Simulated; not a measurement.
**EuAlSi: a relaxation**

The task is a relaxation on EuAlSi. The structure is shown as the input types it.

Computed with an electronic-structure code (DFT PBE, scalar-relativistic, plane waves, PAW; settings changed (as first typed), unless a step's input says otherwise).

19 further runs of the same task are left out: 3 that didn't finish, 16 set aside as unsound or not needed. Runs told in other sessions of the task aren't counted.

## Step 1: The starting structure

The structure is hexagonal, space group P-6m2 (No. 187). Conventional cell: a = 4.229 Å, b = 4.229 Å, c = 4.502 Å, α = 90.00°, β = 90.00°, γ = 120.00°. Al (site symmetry -6m2) has 3 Si at 2.44 Å in its first shell of neighbours. Around Eu (site symmetry -6m2) lie 6 Al at 3.32 Å and 6 Si at 3.32 Å. Si (site symmetry -6m2) is surrounded by 3 Al at 2.44 Å and 6 Eu at 3.32 Å.

Structure file:

```xyz
3
Lattice="4.2293 0.0000 0.0000 -2.1147 3.6627 0.0000 0.0000 0.0000 4.5016" Properties=species:S:1:pos:R:3 pbc="T T T"
Al    2.1147    1.2209    2.2508
Eu    0.0000    0.0000    0.0000
Si    0.0000    2.4418    2.2508
```

## Step 2: The run

File input.yaml:

```yaml
crystal:
  lattice:
    - [4.22930405, 0.0, 0.0]
    - [-2.11465202, 3.66268475, 0.0]
    - [0.0, 0.0, 4.50158713]
  atoms:
    - { symbol: Al, position: [0.6666666667, 0.3333333333, 0.5] }
    - { symbol: Eu, position: [0.0, 0.0, 0.0], spin: 7.41 }
    - { symbol: Si, position: [0.3333333333, 0.6666666667, 0.5] }
basis:
  ecutwfc: 420
kpoints:
  mp_grid: { grid: [9, 9, 8] }
hamiltonian:
  xc: pbe
scf:
  occupations: { method: gaussian, width: 0.05 }
  lower_state_search: "off"
  convergence: { dr2_threshold: 1.0e-14 }
  max_iter: 60
output:
  forces: true
  eigenvalues: true
  stress: true
magnetization:
  spin_polarized: true
relax:
  adjacent_minimum: "off"
  f_tol: 0.005
  max_steps: 80
  cell: { stress_tol: 0.05 }
```

The run is started by

```bash
> dft run input.yaml --threads 8 --pin off --max-ram 14336MiB --backend cpu --events-out ev --progress --plain --runs-dir out
```

What happens when this is run?

This run ends as converged. That alone doesn't make the input a sound one.

The suspect setting: scf.convergence.dr2_threshold is 1.0e-14. The risk: threshold needlessly tight. Once met, so tight a threshold does no harm; it costs cycles.

The test: delete scf.convergence.dr2_threshold (the default then holds).

Timing: of two timed runs behind this (inputs of 3 atoms), the shorter took 13 s of wall time and the longer 15 s, on 8 threads of Arm Neoverse V2. Among them: PBE cell relaxation, 13 s. The hosts were shared, so the times are rough. The program was a development build.
